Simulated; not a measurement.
Run this with the Python package of the program (0.2.0) and show what comes out.

`run_bde.py`
```python
'''X-H bond energies of C2H6OSeSi without relaxation.'''

import dft as az


def single_point(molecule, charge=0, unpaired=0):
    calc = molecule.calculation().basis(gaussian='def2-SVPD').functional('PBE0', dispersion='d4')
    if charge:
        calc = calc.charge(charge)
    if unpaired:
        calc = calc.spin('collinear', total=unpaired)
    report = calc.run(threads=1).report
    if report['published_state_doubts']:
        print('  doubts:', report['published_state_doubts'])
    return report['free_energy_ev']

def without(molecule, index):
    rest = az.Crystal.molecule()
    for i, site in enumerate(molecule.cartesian_sites):
        if i != index:
            rest = rest.atom(site.symbol, site.position_ang)
    return rest


def main() -> None:
    c2h6osesi = (
        az.Crystal.molecule()
        .atom('O', [-1.6005, 1.8453, 0.7569])
        .atom('Si', [-0.5486, 0.619, 1.0854])
        .atom('C', [0.337, 0.1771, -0.4691])
        .atom('C', [0.371, -1.0428, -0.9729])
        .atom('Se', [1.2587, -1.4992, -2.5919])
        .atom('H', [-2.0938, 2.0885, 1.6095])
        .atom('H', [0.4418, 1.0707, 2.1106])
        .atom('H', [-1.2436, -0.5296, 1.5844])
        .atom('H', [0.975, 0.9537, -0.8996])
        .atom('H', [-0.2997, -1.822, -0.4688])
        .atom('H', [2.468, -1.9175, -1.724])
    )

    whole = single_point(c2h6osesi, 0)
    hydrogen = single_point(az.Crystal.molecule().atom('H', (0, 0, 0)), 0, 1)
    print(f'E(molecule) = {whole:.5f} eV, E(H) = {hydrogen:.5f} eV')
    for index in [5, 7, 8]:
        radical = single_point(without(c2h6osesi, index), 0, 1)
        print(f'H{index}: homolysis {96.485332 * (radical + hydrogen - whole):.1f} kJ/mol')
        anion = single_point(without(c2h6osesi, index), -1)
        print(f'H{index}: loss of a proton {96.485332 * (anion - whole):.1f} kJ/mol')


if __name__ == '__main__':
    main()
```

`python run_bde.py` gives:
```text
E(molecule) = -77417.12624 eV, E(H) = -13.61361 eV
H5: homolysis 498.3 kJ/mol
H5: loss of a proton 1520.1 kJ/mol
H7: homolysis 383.6 kJ/mol
H7: loss of a proton 1642.8 kJ/mol
H8: homolysis 460.4 kJ/mol
H8: loss of a proton 1639.1 kJ/mol
```

Notes:
- Total energies depend on the basis set; only differences at equal settings carry meaning.
- The geometry is a force-field or estimated start, not a minimum of this method, and the basis set is short of its limit. All parts are taken at fixed geometry, without zero-point energy.
- The spin-orbit lowering of heavy atoms is left out.
- It ran for 2.1 min on 1 thread of Arm Neoverse V2, on a shared host, peak memory 1 GiB.
